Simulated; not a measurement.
# MRCISD+Q(relaxed)(10,6)/6-31G (sfX2C, start density atoms) run of C3H2F4 ((1e)-1,3,3,3-tetrafluoro-1-propene)

Aim: the vertical ionisation energy of C3H2F4 ((1e)-1,3,3,3-tetrafluoro-1-propene) at MRCISD+Q(relaxed)(10,6)/6-31G (sfX2C, start density atoms), from 2 runs. 

Program for the calculation: unnamed code.

8 further runs of the same task are left out: 3 for a known fault of the program, 1 that didn't finish, 4 set aside as unsound or not needed.

### 1 The structure to begin with

C3H2F4 has 9 atoms, charge 0, and is taken as a singlet. SMILES: `F/C=C/C(F)(F)F`. The coordinates come from a PBE0-D4/def2-TZVP relaxation.

Bond lengths: F1–C2 1.325 Å, C2–C3 1.319 Å, C3–C4 1.485 Å, C4–F5 1.341 Å, C4–F6 1.341 Å, C4–F7 1.339 Å, C2–H8 1.083 Å, C3–H9 1.082 Å. Some angles: F1–C2–C3 121.5°, C2–C3–C4 121.6°, C3–C4–F5 111.3°, C3–C4–F6 111.3°, C3–C4–F7 112.7°, F5–C4–F6 106.6°, F5–C4–F7 107.3°, F6–C4–F7 107.3°, F1–C2–H8 113.1°, C3–C2–H8 125.3°.

### 2 A single-point energy at MRCISD+Q(relaxed)(10,6)/6-31G (sfX2C, start density atoms)

input.yaml reads:

```yaml
crystal:
  periodic: [false, false, false]
  atoms:
    - {symbol: F, position_ang: [0.590290, -2.058840, 1.419150]}
    - {symbol: C, position_ang: [0.552520, -1.156780, 0.448730]}
    - {symbol: C, position_ang: [-0.245360, -0.108770, 0.511630]}
    - {symbol: C, position_ang: [-0.289000, 0.902920, -0.574830]}
    - {symbol: F, position_ang: [-1.519290, 1.000270, -1.099280]}
    - {symbol: F, position_ang: [0.030820, 2.122030, -0.117010]}
    - {symbol: F, position_ang: [0.551000, 0.620850, -1.578300]}
    - {symbol: H, position_ang: [1.230340, -1.380110, -0.366320]}
    - {symbol: H, position_ang: [-0.901340, 0.058430, 1.356220]}
basis:
  gaussian: {orbitals: 6-31G}
hamiltonian: {pseudopotentials: {relativity: scalar}}
output: {orbitals: {seedname: orbitals}}
correlation:
  method: fic_mrcisd_q_relaxed
  active_space: {window: {electrons: 10, orbitals: 6}}
  electrons: outside_noble_gas
```

The run is started by

```console
$ dft run input.yaml --threads 1 --pin off --max-ram 3480MiB --events-out events.jsonl --progress --plain --runs-dir runs
```

The log of the run:

```text
Warning: RAYON_NUM_THREADS=1 ignored (pool sized by the plan → 1); use --threads N
Functional definition: HF
  name "HF"
  exchange = exact_x
  correlation = 0
745 factors; integrals over basis functions are off by at most 2.3e-4 eV
mean field evaluation 1: about -13946.8571 eV, gradient 4.2e1 eV
mean field evaluation 2: about -13946.8694 eV, gradient 4.2e1 eV
mean field evaluation 4: about -13951.2534 eV, gradient 3.6e0 eV
mean field evaluation 8: about -13951.2962 eV, gradient 9.5e-2 eV
mean field -13951.29627147 eV, -512.7006814482 hartree, gradient 2.2e-6 eV, S^2 0.000000; 0 other end points of the search recorded, 0 dependent functions left out
reference -13951.29627147 eV, -512.7006814482 hartree; 28, 28 occupied and 39, 39 virtual orbitals, 745 factors
state -13952.14670656 eV, -512.7319343614 hartree
contracted CI cycle   1: correlation -0.00000000 eV, -0.0000000000 hartree, residual 4.57e1 eV
contracted CI cycle   2: correlation -16.33587173 eV, -0.6003322132 hartree, residual 6.47e0 eV
contracted CI cycle   3: correlation -16.78439828 eV, -0.6168152599 hartree, residual 1.81e0 eV
contracted CI cycle   4: correlation -16.81940184 eV, -0.6181016170 hartree, residual 4.13e-1 eV
contracted CI cycle   5: correlation -16.82119870 eV, -0.6181676504 hartree, residual 1.24e-1 eV
contracted CI cycle   6: correlation -16.82135726 eV, -0.6181734773 hartree, residual 3.03e-2 eV
contracted CI cycle   7: correlation -16.82136689 eV, -0.6181738312 hartree, residual 7.97e-3 eV
contracted CI cycle   8: correlation -16.82136763 eV, -0.6181738585 hartree, residual 1.95e-3 eV
state -13952.14670656 eV, -512.7319343614 hartree; corrected -13971.56202280 eV, -513.4454340731 hartree
WARN: 1 active orbitals are nearly empty or full. The corrections depend on them more than the energy does, and are more stable in an active space without them
Total energy: -13971.56202280 eV, -513.4454340731 hartree
Relativity: scalar
```

Run time: 11 s. Hardware: 1 thread of Arm Neoverse V1, shared host; peak memory 0.3 GiB.

### 3 The doublet cation

Changes to input.yaml since step 2:

```diff
@@ -14,7 +14,9 @@
   gaussian: {orbitals: 6-31G}
+total_charge: 1
 hamiltonian: {pseudopotentials: {relativity: scalar}}
-output: {orbitals: {seedname: orbitals}}
 correlation:
   method: fic_mrcisd_q_relaxed
-  active_space: {window: {electrons: 10, orbitals: 6}}
+  active_space: {window: {electrons: 9, orbitals: 6}}
   electrons: outside_noble_gas
+output: {orbitals: {seedname: orbitals}}
+magnetization: {spin_polarized: false, initial_magnetization: 1}
```

The run is started by

```console
$ dft run input.yaml --threads 1 --pin off --max-ram 3480MiB --events-out events.jsonl --progress --plain --runs-dir runs
```

The log of the run:

```text
Warning: RAYON_NUM_THREADS=1 ignored (pool sized by the plan → 1); use --threads N
[... 4 set-up lines as earlier in the session ...]
745 factors; integrals over basis functions are off by at most 2.3e-4 eV
mean field evaluation 1: about -13934.1950 eV, gradient 5.5e1 eV
mean field evaluation 2: about -13934.2040 eV, gradient 5.5e1 eV
mean field evaluation 4: about -13940.5814 eV, gradient 4.9e0 eV
mean field evaluation 8: about -13940.6608 eV, gradient 2.1e-1 eV
mean field -13940.66109902 eV, -512.3098460696 hartree, gradient 2.8e-6 eV, S^2 0.750000; 0 other end points of the search recorded, 0 dependent functions left out
reference -13940.66109902 eV, -512.3098460696 hartree; 28, 27 occupied and 39, 40 virtual orbitals, 745 factors
state -13941.62258375 eV, -512.3451799818 hartree
contracted CI cycle   1: correlation 0.00000000 eV, 0.0000000000 hartree, residual 4.47e1 eV
contracted CI cycle   2: correlation -15.81108296 eV, -0.5810465815 hartree, residual 6.67e0 eV
contracted CI cycle   3: correlation -16.27374424 eV, -0.5980490699 hartree, residual 1.89e0 eV
contracted CI cycle   4: correlation -16.30917474 eV, -0.5993511170 hartree, residual 4.90e-1 eV
contracted CI cycle   5: correlation -16.31162608 eV, -0.5994412019 hartree, residual 1.57e-1 eV
contracted CI cycle   6: correlation -16.31190568 eV, -0.5994514772 hartree, residual 4.64e-2 eV
contracted CI cycle   7: correlation -16.31193064 eV, -0.5994523945 hartree, residual 1.66e-2 eV
contracted CI cycle   8: correlation -16.31193413 eV, -0.5994525228 hartree, residual 5.14e-3 eV
contracted CI cycle   9: correlation -16.31193446 eV, -0.5994525348 hartree, residual 1.56e-3 eV
contracted CI cycle  10: correlation -16.31193449 eV, -0.5994525359 hartree, residual 4.78e-4 eV
state -13941.62258375 eV, -512.3451799818 hartree; corrected -13960.44637140 eV, -513.0369414184 hartree
Total energy: -13960.44637140 eV, -513.0369414184 hartree
Relativity: scalar
```

It took 14 s on 1 thread of Arm Neoverse V1, shared host; peak memory 0.3 GiB.

### 4 What came out

Level: MRCISD+Q(relaxed)(10,6)/6-31G (sfX2C, start density atoms).

```
                                          quantity          value
                      singlet C3H2F4: total energy  -513.44543 Eh
                      doublet cation: total energy  -513.03694 Eh
vertical ionisation energy (to the doublet cation)      11.116 eV
```

**Reading.** Removing an electron at fixed nuclei costs 11.12 eV (256 kcal/mol).
